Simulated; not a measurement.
# 96-atom supercell of baddeleyite HfO2 with displaced atoms, uniform strain +3.3 %, part 2 of 2

PAW.

## (3) r²SCAN single point

File in.yaml:

```yaml
crystal:
  lattice:
    - [10.528371, 0.000000, -0.029050]
    - [0.000000, 10.694704, 0.000000]
    - [-1.787762, 0.000000, 10.741418]
  atoms:
    - { symbol: Hf, position: [0.136858, 0.022466, 0.106536] }
    - { symbol: Hf, position: [0.135680, 0.019614, 0.608670] }
    - { symbol: Hf, position: [0.142363, 0.515776, 0.110497] }
    - { symbol: Hf, position: [0.140830, 0.525828, 0.611778] }
    - { symbol: Hf, position: [0.634398, 0.030035, 0.109354] }
    - { symbol: Hf, position: [0.639177, 0.024733, 0.605278] }
    - { symbol: Hf, position: [0.635072, 0.526283, 0.106746] }
    - { symbol: Hf, position: [0.640175, 0.520481, 0.600587] }
    - { symbol: Hf, position: [0.363709, 0.272165, 0.142063] }
    - { symbol: Hf, position: [0.359907, 0.269465, 0.646118] }
    - { symbol: Hf, position: [0.364747, 0.775100, 0.140458] }
    - { symbol: Hf, position: [0.367891, 0.773831, 0.645042] }
    - { symbol: Hf, position: [0.870063, 0.279293, 0.144276] }
    - { symbol: Hf, position: [0.858255, 0.275679, 0.646504] }
    - { symbol: Hf, position: [0.867897, 0.765738, 0.145823] }
    - { symbol: Hf, position: [0.858062, 0.767853, 0.647939] }
    - { symbol: Hf, position: [0.370109, 0.484465, 0.392662] }
    - { symbol: Hf, position: [0.362940, 0.474674, 0.894632] }
    - { symbol: Hf, position: [0.359304, 0.984201, 0.389964] }
    - { symbol: Hf, position: [0.353903, 0.979926, 0.898908] }
    - { symbol: Hf, position: [0.859718, 0.481467, 0.394966] }
    - { symbol: Hf, position: [0.858370, 0.480818, 0.900736] }
    - { symbol: Hf, position: [0.864382, 0.978924, 0.398008] }
    - { symbol: Hf, position: [0.856853, 0.978288, 0.896089] }
    - { symbol: Hf, position: [0.140452, 0.232625, 0.358204] }
    - { symbol: Hf, position: [0.140219, 0.225778, 0.859539] }
    - { symbol: Hf, position: [0.138854, 0.726515, 0.354026] }
    - { symbol: Hf, position: [0.132910, 0.724509, 0.853970] }
    - { symbol: Hf, position: [0.636659, 0.228593, 0.352824] }
    - { symbol: Hf, position: [0.640951, 0.231104, 0.848863] }
    - { symbol: Hf, position: [0.636781, 0.728776, 0.354636] }
    - { symbol: Hf, position: [0.645835, 0.728765, 0.852480] }
    - { symbol: O, position: [0.030440, 0.170598, 0.167750] }
    - { symbol: O, position: [0.035771, 0.166995, 0.670384] }
    - { symbol: O, position: [0.028497, 0.669727, 0.162649] }
    - { symbol: O, position: [0.036495, 0.663962, 0.673833] }
    - { symbol: O, position: [0.533529, 0.171724, 0.168631] }
    - { symbol: O, position: [0.533583, 0.166609, 0.671745] }
    - { symbol: O, position: [0.533443, 0.674291, 0.170881] }
    - { symbol: O, position: [0.534524, 0.681052, 0.674371] }
    - { symbol: O, position: [0.464808, 0.425482, 0.078265] }
    - { symbol: O, position: [0.466333, 0.418710, 0.582812] }
    - { symbol: O, position: [0.464467, 0.917970, 0.077070] }
    - { symbol: O, position: [0.465249, 0.915296, 0.579623] }
    - { symbol: O, position: [0.961825, 0.416526, 0.078248] }
    - { symbol: O, position: [0.966487, 0.417792, 0.583566] }
    - { symbol: O, position: [0.955640, 0.914542, 0.080267] }
    - { symbol: O, position: [0.966135, 0.917322, 0.579580] }
    - { symbol: O, position: [0.468172, 0.323069, 0.331958] }
    - { symbol: O, position: [0.464399, 0.331233, 0.827300] }
    - { symbol: O, position: [0.463165, 0.834609, 0.340815] }
    - { symbol: O, position: [0.458086, 0.834067, 0.832040] }
    - { symbol: O, position: [0.956765, 0.332791, 0.327044] }
    - { symbol: O, position: [0.962324, 0.324724, 0.827174] }
    - { symbol: O, position: [0.963896, 0.832372, 0.337249] }
    - { symbol: O, position: [0.958627, 0.829333, 0.818615] }
    - { symbol: O, position: [0.031373, 0.088920, 0.417061] }
    - { symbol: O, position: [0.036230, 0.081329, 0.930857] }
    - { symbol: O, position: [0.030884, 0.581163, 0.421418] }
    - { symbol: O, position: [0.032766, 0.574893, 0.923133] }
    - { symbol: O, position: [0.534292, 0.081285, 0.416254] }
    - { symbol: O, position: [0.536669, 0.081053, 0.919463] }
    - { symbol: O, position: [0.544740, 0.579818, 0.423980] }
    - { symbol: O, position: [0.535719, 0.581985, 0.914870] }
    - { symbol: O, position: [0.226117, 0.378022, 0.234853] }
    - { symbol: O, position: [0.221095, 0.371750, 0.742017] }
    - { symbol: O, position: [0.230730, 0.879522, 0.235826] }
    - { symbol: O, position: [0.220510, 0.876251, 0.741170] }
    - { symbol: O, position: [0.726554, 0.375796, 0.242605] }
    - { symbol: O, position: [0.720352, 0.384231, 0.741928] }
    - { symbol: O, position: [0.717603, 0.874359, 0.244785] }
    - { symbol: O, position: [0.719888, 0.880744, 0.737675] }
    - { symbol: O, position: [0.278562, 0.130375, 0.010264] }
    - { symbol: O, position: [0.278059, 0.128087, 0.507910] }
    - { symbol: O, position: [0.276891, 0.628340, 0.998766] }
    - { symbol: O, position: [0.272015, 0.627507, 0.505298] }
    - { symbol: O, position: [0.780288, 0.133197, 0.006739] }
    - { symbol: O, position: [0.775216, 0.124819, 0.505252] }
    - { symbol: O, position: [0.776440, 0.620074, 0.003745] }
    - { symbol: O, position: [0.783555, 0.629041, 0.508443] }
    - { symbol: O, position: [0.277559, 0.117092, 0.263669] }
    - { symbol: O, position: [0.278415, 0.125643, 0.754345] }
    - { symbol: O, position: [0.272919, 0.614855, 0.256884] }
    - { symbol: O, position: [0.275351, 0.625022, 0.761913] }
    - { symbol: O, position: [0.778098, 0.126703, 0.262157] }
    - { symbol: O, position: [0.782958, 0.123664, 0.762904] }
    - { symbol: O, position: [0.776870, 0.625808, 0.258963] }
    - { symbol: O, position: [0.774362, 0.623587, 0.758025] }
    - { symbol: O, position: [0.226658, 0.376509, 0.491177] }
    - { symbol: O, position: [0.218595, 0.376196, 0.981151] }
    - { symbol: O, position: [0.223030, 0.875625, 0.486376] }
    - { symbol: O, position: [0.223653, 0.874541, 0.992662] }
    - { symbol: O, position: [0.717570, 0.375096, 0.486193] }
    - { symbol: O, position: [0.726793, 0.371543, 0.992983] }
    - { symbol: O, position: [0.721470, 0.867620, 0.491708] }
    - { symbol: O, position: [0.728282, 0.866839, 0.991437] }
  symmetry: { detect: false }
kpoints:
  mp_grid: { grid: [1, 1, 1], shift: [0.25, 0.25, 0.25] }
hamiltonian:
  xc: r2scan
scf:
  occupations: { method: fermi_dirac, width: 0.01 }
output:
  forces: true
  eigenvalues: true
  populations: true
  eigenstates: { kpoints: [[0.25, 0.25, 0.25]], e_range: [-6.0, 6.0], localisation: true }
```

Started as:

```bash
> dft run in.yaml --threads 4 --pin off --max-ram 42750MiB --runs-dir r --events-out ev --progress --plain --backend cuda --devices 0, --max-vram 37GiB
```

Log:

```text
Pseudopotentials: kind: paw
Functional definition: r2SCAN
  parameter k0 = 0.174
  parameter k1 = 0.065
  parameter a1 = 4.9479
  exchange = r2scan_x(k0 = k0, k1 = k1, a1 = a1)
  correlation = r2scan_c
Crystal: 96 atoms, lattice volume = 1208.905 Å³
Basis set: ecut = 500 eV, 30671 PW (Γ), exchange–correlation on 320×320×320 points (64 copies of the dense FFT grid, shifted against one another)
Bands: 730, of which v1, the nominal top of the filled ones, is band 608 counted from 1 (607 counted from 0)
Symmetry: 1 space group operations
k-points: 1
Non-local potential: Hf, projectors of the file, l = 0: 3, l = 1: 2, l = 2: 2, l = 3: 3
Non-local potential: O, projectors of the file, l = 0: 2, l = 1: 2, l = 2: 1
PAW form: soft (Blöchl's): semilocal exchange-correlation on the pseudo side does not see the compensation charge
PAW frozen core: Hf, regenerated for the run's functional (the file was generated under x = pbe(κ = 0.804, μ = 0.2195149727645171), c = pbe(β = 0.06672455060314922))
PAW frozen core: O, regenerated for the run's functional (the file was generated under x = pbe(κ = 0.804, μ = 0.2195149727645171), c = pbe(β = 0.06672455060314922))
PAW one-centre angular grid: Hf, 974 points (default); XC on 160 Gauss nodes
PAW one-centre angular grid: O, 302 points (default); XC on 160 Gauss nodes
Initial density: superposition of atomic densities (neutral atoms: chi_scale 0, normalization atom), corrected by the library's trained network
Initial wavefunctions: pseudopotential atomic-orbital guess
Functional: x = r2scan, c = r2scan; τ floored in thin density (d = 2e-4 eV/Å³)
SCF iter   1: F=—  HF=-540034.553886 eV  |F-HF|=—  |Δ(HF+E_count)|=         —  Δρ=1.06e-2  dr2=1.21e0  dr2_τ=6.02e0  ethr=1.77e-3  ⟨swp⟩=5.0  Hψ=2167  notcnv=0  defer=98
preconditioner: auto → Resta (q_TF=auto, 2.731 Å⁻¹)  ε∞=4.8  [insulator: Δε(μ)=4.269 eV  Ē_g=18.689 eV  σ=0.010 eV  W_gap=1.00  n_scr=422 (ndim 8)  ℏωp=36.2 eV  f_vac=0.089  D(μ)=0.00/eV (n_scr^D=0)  ε∞_Penn≈4.8]
SCF iter   2: F=—  HF=-540035.737001 eV  |F-HF|=—  |Δ(HF+E_count)|=    1.18e0  Δρ=5.29e-3  dr2=2.45e-1  dr2_τ=4.91e-2  ethr=9.93e-5  ⟨swp⟩=2.0  Hψ=1453  notcnv=0  defer=117
SCF iter   3: F=—  HF=-540035.741432 eV  |F-HF|=—  |Δ(HF+E_count)|=   4.43e-3  Δρ=3.30e-3  dr2=5.90e-2  dr2_τ=1.24e-2  ethr=2.02e-5  ⟨swp⟩=2.0  Hψ=1034  notcnv=0  defer=117
SCF iter   4: F=—  HF=-540035.751981 eV  |F-HF|=—  |Δ(HF+E_count)|=   1.05e-2  Δρ=8.20e-4  dr2=9.29e-3  dr2_τ=1.63e-3  ethr=4.85e-6  ⟨swp⟩=4.0  Hψ=1037  notcnv=0  defer=117
SCF iter   5: F=—  HF=-540035.741011 eV  |F-HF|=—  |Δ(HF+E_count)|=   1.10e-2  Δρ=2.15e-4  dr2=3.23e-4  dr2_τ=5.58e-5  ethr=7.64e-7  ⟨swp⟩=2.0  Hψ=1194  notcnv=0  defer=117
SCF iter   6: F=—  HF=-540035.741135 eV  |F-HF|=—  |Δ(HF+E_count)|=   1.24e-4  Δρ=1.01e-4  dr2=1.16e-4  dr2_τ=1.64e-5  ethr=2.66e-8  ⟨swp⟩=2.0  Hψ=1093  notcnv=0  defer=117
SCF iter   7: F=—  HF=-540035.746680 eV  |F-HF|=—  |Δ(HF+E_count)|=   5.54e-3  Δρ=2.95e-5  dr2=8.78e-6  dr2_τ=1.03e-6  ethr=9.50e-9  ⟨swp⟩=2.0  Hψ=1208  notcnv=0  defer=117
SCF iter   8: F=—  HF=-540035.746681 eV  |F-HF|=—  |Δ(HF+E_count)|=   6.76e-7  Δρ=1.28e-5  dr2=2.13e-6  dr2_τ=1.61e-7  ethr=7.22e-10  ⟨swp⟩=2.0  Hψ=1212  notcnv=0  defer=117
SCF iter   9: F=—  HF=-540035.746680 eV  |F-HF|=—  |Δ(HF+E_count)|=   2.05e-7  Δρ=5.78e-6  dr2=4.05e-7  dr2_τ=4.24e-8  ethr=1.75e-10  ⟨swp⟩=2.0  Hψ=1221  notcnv=0  defer=117
SCF iter  10: F=-540035.746680 eV  HF=-540035.746680 eV  |F-HF|=1.16e-9  |Δ(HF+E_count)|=   1.93e-7  Δρ=1.57e-6  dr2=2.72e-8  dr2_τ=3.10e-9  ethr=8.22e-12  ⟨swp⟩=11.0  Hψ=3213  notcnv=0
SCF 1 converged in 10 iterations: F = -540035.746680 eV  dr2 = 2.72e-8
NSCF: frozen V_eff on 1 k-points
SCF converged after 10 iterations
Free energy (F): -540035.746680 eV
Harris-Foulkes:  -540035.746680 eV  (|F-HF|=1.16e-9)
Internal energy: -540035.746680 eV  (E = F + TS)
E sigma→0 (E₀):  -540035.746680 eV
Fermi energy:    14.449693 eV
--- Per-component energies (eV) ---
  E_band       = -2978.718519
  E_kinetic    = 24548.660749
  E_local      = -204683.212235  (includes V_loc(G=0)·N_el)
  E_nonlocal   = -36910.724009
  E_hartree    = 92982.507869
  E_xc         = -13719.837467
  E_vxc        = -16076.024808  (∫ρ·V_xc dr)
  E_paw        = -232634.593861  (= ΣΔE_a)
  E_vpaw       = 43288.598181  (= ΣTr[D̂ρ^β])
  E_aug_tail   = 0.065545  (compensation charges beyond the density's cutoff)
  E_vtau       = 888.883312  (kinetic-family band-sum trace: ∫τ·v_τ [+ j·A + Jᵃ·Aᵃ] dr)
  E_ewald      = -169626.857752
  E_core_change = 8.244480  (= ΣΔE_core)
  E_smearing   = -0.000000  (= −TS)
  E_closure    = -0.000000  (closes the sum)
  Σ components = -540035.746680   (vs F -540035.746680, Δ=0.00e0)
--- Forces (eV/Å), atoms counted from 1 ---
  atom   1  Hf    -1.19003696    -0.20984615    -0.17632547
  atom   2  Hf    -0.07002747     0.07391822    -0.93170302
  atom   3  Hf    -0.79274605     0.91765352    -2.23614940
  atom   4  Hf    -0.38466310    -0.92220770    -1.08150298
  atom   5  Hf     1.07846861    -0.91046873    -1.17155265
  atom   6  Hf    -0.85774435    -0.92300771    -1.02485207
  atom   7  Hf     0.47152203    -0.44897320    -1.03161714
  atom   8  Hf    -0.72293702     0.07405537     0.67010220
  atom   9  Hf     0.41783568     0.15649619     0.71438333
  atom  10  Hf     0.11773915     0.20699094    -0.01622733
  atom  11  Hf    -0.22467066     0.36455681     0.34186581
  atom  12  Hf    -0.40418208     1.00551917     0.83547578
  atom  13  Hf    -1.84973264    -1.60629966     0.65378223
  atom  14  Hf     1.93701873    -0.39638271     0.43865769
  atom  15  Hf    -1.63182016     1.32339154     0.43261390
  atom  16  Hf     0.70352582     0.93607801    -0.86245558
  atom  17  Hf    -0.53336969    -1.26972513     1.45879596
  atom  18  Hf     0.42068371     1.15833106    -0.56854037
  atom  19  Hf     0.51298898    -1.21315462     1.82193441
  atom  20  Hf     2.09608114    -0.86782965    -1.09492874
  atom  21  Hf     0.60394568    -0.41166100     0.43227438
  atom  22  Hf     0.77623855    -0.79104023    -0.43705705
  atom  23  Hf    -0.28937628     0.03352288    -0.04499586
  atom  24  Hf     0.41259056     0.12299429     0.82628999
  atom  25  Hf    -1.15370227    -0.63303599     0.02455460
  atom  26  Hf    -1.39923201     0.56834343    -1.90061725
  atom  27  Hf    -0.88588235     0.64027504     0.68967439
  atom  28  Hf     0.36337501    -0.04915886    -0.40224436
  atom  29  Hf     1.06365354    -0.51723118     0.22044143
  atom  30  Hf    -0.74314563    -0.63228349     1.09387984
  atom  31  Hf     0.45823103     2.10021539    -0.04931262
  atom  32  Hf    -2.22491233     0.44420139     0.10417062
  atom  33  O      1.54190160    -0.45720747     0.72533858
  atom  34  O     -0.16560572    -0.10601984     0.52190913
  atom  35  O      1.73485200    -1.00588363     1.05497543
  atom  36  O     -0.43406602     0.30389082     0.30220737
  atom  37  O     -0.26105001     0.06367654     0.10980435
  atom  38  O      0.63701115     0.07153917     0.09433252
  atom  39  O      0.23995202    -0.72849179     0.29298167
  atom  40  O      1.20050323    -1.64352935    -0.48262862
  atom  41  O     -0.74787214    -0.88911671     0.20164313
  atom  42  O      0.33804779     0.63632540    -0.76881506
  atom  43  O     -0.10865055     0.30198592     0.27205752
  atom  44  O      0.35716988     0.95224279    -0.21831267
  atom  45  O      1.53449868     1.26885171    -0.11835746
  atom  46  O     -0.52108526    -0.05930138    -0.52259262
  atom  47  O      1.51508311     0.80977851    -0.21167501
  atom  48  O     -0.31504852    -0.04212305    -0.24760807
  atom  49  O     -1.45904223     1.55976776    -0.77208311
  atom  50  O      0.08553870    -0.04191009     0.00076533
  atom  51  O      0.48679010    -1.08747698    -1.48134223
  atom  52  O      0.31798088     0.04248642    -0.22230031
  atom  53  O      1.44347591     0.14059977     0.25618734
  atom  54  O     -0.25594518     0.43526983     0.13435374
  atom  55  O      0.79108561    -0.73035821    -1.17645897
  atom  56  O      0.12717396     0.34110484     1.11880295
  atom  57  O      0.56772838    -0.07305538     0.55613311
  atom  58  O      0.28467460    -0.23366566    -0.34757029
  atom  59  O      0.75104308     0.51306041    -0.02629591
  atom  60  O      0.32729091     0.64443451     0.13401965
  atom  61  O      0.20399555     0.11777607     0.55925670
  atom  62  O      0.06742573     0.34820392     0.73595502
  atom  63  O     -1.05043529    -0.31785890    -0.34565853
  atom  64  O      0.19740007    -0.06758006     0.91118402
  atom  65  O      0.48903885    -0.43620455     0.19755525
  atom  66  O      0.67082507     0.93016873    -0.38020004
  atom  67  O     -0.36298994    -0.31834646    -0.11922971
  atom  68  O     -0.04149305     0.77347570    -0.02495286
  atom  69  O     -0.50218488     1.29024092    -0.62860066
  atom  70  O      0.58417240    -0.32285597    -0.43505457
  atom  71  O      0.56061219     0.85739233    -0.46729928
  atom  72  O      0.48562031     0.16841282     0.34132742
  atom  73  O     -0.45024022     0.37301319     0.45148120
  atom  74  O     -0.62730614     0.62113049     0.15501736
  atom  75  O     -0.72081603     0.32990184     1.60678156
  atom  76  O      0.19195962     0.28603811     0.09944646
  atom  77  O     -0.88075512    -0.48742252     0.15816539
  atom  78  O     -0.63568707     0.75354824     1.03087450
  atom  79  O     -0.42452897     0.83226267     0.81948681
  atom  80  O     -0.92033157    -0.29213623     0.23987250
  atom  81  O     -0.84122442     1.23600301    -1.16700983
  atom  82  O     -0.71196328    -0.80555577     1.10853709
  atom  83  O     -0.17189139     0.31179741     0.11474643
  atom  84  O     -0.40177495    -1.06217595    -0.39697882
  atom  85  O     -0.96312535    -0.93290559    -0.41627312
  atom  86  O     -0.98817116    -0.08444947    -0.60223021
  atom  87  O     -0.64548306    -0.84663744    -0.10283473
  atom  88  O     -0.13131412    -0.15968343    -0.13874618
  atom  89  O      0.39069701    -0.59432980    -0.68551221
  atom  90  O      0.64458013    -0.56314990     1.25361995
  atom  91  O      0.05125162    -0.61381291    -0.35115971
  atom  92  O     -0.04335895    -0.26241547    -0.27756290
  atom  93  O      0.53735312    -0.16765644     0.77296074
  atom  94  O     -0.18161490     0.04839283    -0.46166222
  atom  95  O      0.51287679    -0.01385348     0.21560399
  atom  96  O      0.01983844    -0.23982950    -0.67916692
  max |Σ_I F_I| component: 1.10e-4 eV/Å
--- Band table (eV) ---
  k-point 0: bands = [... 596 lower levels ..., "11.7591", "11.7896", "11.8010", "11.8374", "11.8812", "11.9202", "11.9638", "11.9942", "12.0362", "12.0894", "12.2570", "12.3977", "16.5017", "16.6173", "16.7125", "16.8315", "16.8356", "16.9138", "16.9443", "17.0116", "17.0526", "17.0973", "17.1572", "17.1804", ... 110 higher levels ...]
--- Löwdin populations: 96 sites ---
  site symbol       q [e]
     0     Hf     24.4290
     1     Hf     24.4405
     2     Hf     24.4203
     3     Hf     24.4293
     4     Hf     24.4120
     5     Hf     24.4267
     6     Hf     24.4260
     7     Hf     24.4339
     8     Hf     24.4268
     9     Hf     24.4270
    10     Hf     24.4359
    11     Hf     24.4509
    12     Hf     24.4713
    13     Hf     24.4414
    14     Hf     24.4559
    15     Hf     24.4365
    16     Hf     24.4011
    17     Hf     24.4437
    18     Hf     24.4595
    19     Hf     24.4484
    20     Hf     24.4467
    21     Hf     24.4390
    22     Hf     24.4327
    23     Hf     24.4144
    24     Hf     24.4188
    25     Hf     24.4371
    26     Hf     24.4183
    27     Hf     24.4169
    28     Hf     24.4540
    29     Hf     24.4338
    30     Hf     24.4402
    31     Hf     24.4422
    32      O      6.7061
    33      O      6.7137
    34      O      6.6948
    35      O      6.6835
    36      O      6.6707
    37      O      6.7004
    38      O      6.6986
    39      O      6.7033
    40      O      6.7005
    41      O      6.7214
    42      O      6.6883
    43      O      6.7040
    44      O      6.6786
    45      O      6.7159
    46      O      6.7094
    47      O      6.7096
    48      O      6.7097
    49      O      6.7082
    50      O      6.7208
    51      O      6.7216
    52      O      6.7082
    53      O      6.7221
    54      O      6.7102
    55      O      6.7168
    56      O      6.7049
    57      O      6.7060
    58      O      6.7129
    59      O      6.7168
    60      O      6.7151
    61      O      6.7353
    62      O      6.6911
    63      O      6.7207
    64      O      6.7431
    65      O      6.7492
    66      O      6.7551
    67      O      6.7620
    68      O      6.7678
    69      O      6.7460
    70      O      6.7786
    71      O      6.7405
    72      O      6.7447
    73      O      6.7537
    74      O      6.7623
    75      O      6.7589
    76      O      6.7616
    77      O      6.7571
    78      O      6.7389
    79      O      6.7516
    80      O      6.7422
    81      O      6.7482
    82      O      6.7522
    83      O      6.7488
    84      O      6.7642
    85      O      6.7448
    86      O      6.7550
    87      O      6.7407
    88      O      6.7620
    89      O      6.7401
    90      O      6.7667
    91      O      6.7531
    92      O      6.7498
    93      O      6.7589
    94      O      6.7544
    95      O      6.7538
  spilling = 0.002767 (of n_electrons = 1216.000000)
```

It took 23 s on 1 × NVIDIA H100 80GB HBM3 with 4 threads of AMD EPYC 7R13, shared host; peak host memory 3.5 GiB.

At the single k point (¼, ¼, ¼) the filled levels end at 12.398 eV and the empty ones begin at 16.502 eV, a spacing of 4.10 eV.

The states next to the gap (eigenstates.tsv), from the top filled level:

```csv
level (eV),spin,filling,atoms sharing it,main element,its share,largest atom
-0.31,both,2.00,16.5,O,0.95,O44 (0.17)
-0.14,both,2.00,13.9,O,0.97,O34 (0.14)
0.00,both,2.00,6.3,O,0.97,O52 (0.32)
4.10,both,0.00,26.8,Hf,0.64,Hf9 (0.12)
4.22,both,0.00,28.7,Hf,0.63,Hf9 (0.13)
4.31,both,0.00,33.9,Hf,0.64,Hf9 (0.10)
4.43,both,0.00,40.7,Hf,0.64,–
4.44,both,0.00,33.0,Hf,0.63,Hf9 (0.11)
```

Forces on the displaced atoms, rms: Hf 1.61, O 1.13 eV/Å; the largest is 2.54 eV/Å.

Against PBE, the force components have a slope of 1.043 and differ by 0.056 eV/Å rms.

## (4) Summary of results

This closing draws on all 2 parts.

| level | time | top filled to lowest empty (eV) | force change (eV/Å rms) |
| --- | --- | --- | --- |
| PBE | 19 s (GPU) | 3.67 | 0 |
| r²SCAN | 23 s (GPU) | 4.10 | 0.056 |

**Reading.** r²SCAN forces are 4 % stiffer than those of PBE by the slope, and differ by 0.06 eV/Å rms. With one k point the spacing samples only the states that fold onto it, so it can exceed the gap over the zone.
